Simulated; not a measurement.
# Zn6Bi: one candidate of a structure search

Computed with an electronic-structure code (DFT PBE, scalar-relativistic, plane waves, PAW, unless a step's input says otherwise).

## Step 1: The system as given

The structure is cubic, space group Pm-3m (No. 221). The conventional cell has a = 4.806 Å, b = 4.806 Å, c = 4.806 Å, α = 90.00°, β = 90.00°, γ = 90.00°. Zn (site symmetry 4mm) has 5 Zn at 1.99 Å as nearest neighbours. Bi (site symmetry m-3m) is surrounded by 24 Zn at 3.54 Å.

Coordinates:

```xyz
7
Lattice="4.8059 0.0000 0.0000 0.0000 4.8059 0.0000 0.0000 0.0000 4.8059" Properties=species:S:1:pos:R:3 pbc="T T T"
Zn    0.9948    2.4029    2.4029
Zn    2.4029    0.9948    2.4029
Zn    3.8111    2.4029    2.4029
Zn    2.4029    3.8111    2.4029
Zn    2.4029    2.4029    0.9948
Zn    2.4029    2.4029    3.8111
Bi    0.0000    0.0000    0.0000
```

A structure generator made this guess: species swapped into a database cell of BaB6 (Pm-3m, No. 221), with Bi on the Ba sites and Zn on the B sites. The dimensions are guesses.

## Step 2: The guess as it stands, on a coarse mesh

input.yaml reads:

```yaml
crystal:
  lattice:
    - [4.80588533, 0.0, 0.0]
    - [0.0, 4.80588533, 0.0]
    - [0.0, 0.0, 4.80588533]
  atoms:
    - { symbol: Zn, position: [0.207, 0.5, 0.5] }
    - { symbol: Zn, position: [0.5, 0.207, 0.5] }
    - { symbol: Zn, position: [0.793, 0.5, 0.5] }
    - { symbol: Zn, position: [0.5, 0.793, 0.5] }
    - { symbol: Zn, position: [0.5, 0.5, 0.207] }
    - { symbol: Zn, position: [0.5, 0.5, 0.793] }
    - { symbol: Bi, position: [0.0, 0.0, 0.0] }
basis:
  ecutwfc: 420
kpoints:
  mp_grid: { grid: [4, 4, 4] }
hamiltonian:
  xc: pbe
scf:
  occupations: { method: gaussian, width: 0.1 }
  lower_state_search: "off"
output:
  forces: true
  stress: true
  eigenvalues: true
```

Command:

```bash
$ dft run input.yaml --threads 1 --pin off --max-ram 2048MiB --backend cpu --events-out ev --progress --plain --runs-dir out
```

Q: Estimate wall time and peak memory on 1 thread of Arm Neoverse V1, shared host.

About 5.4 s, with a peak of 0.38 GiB.
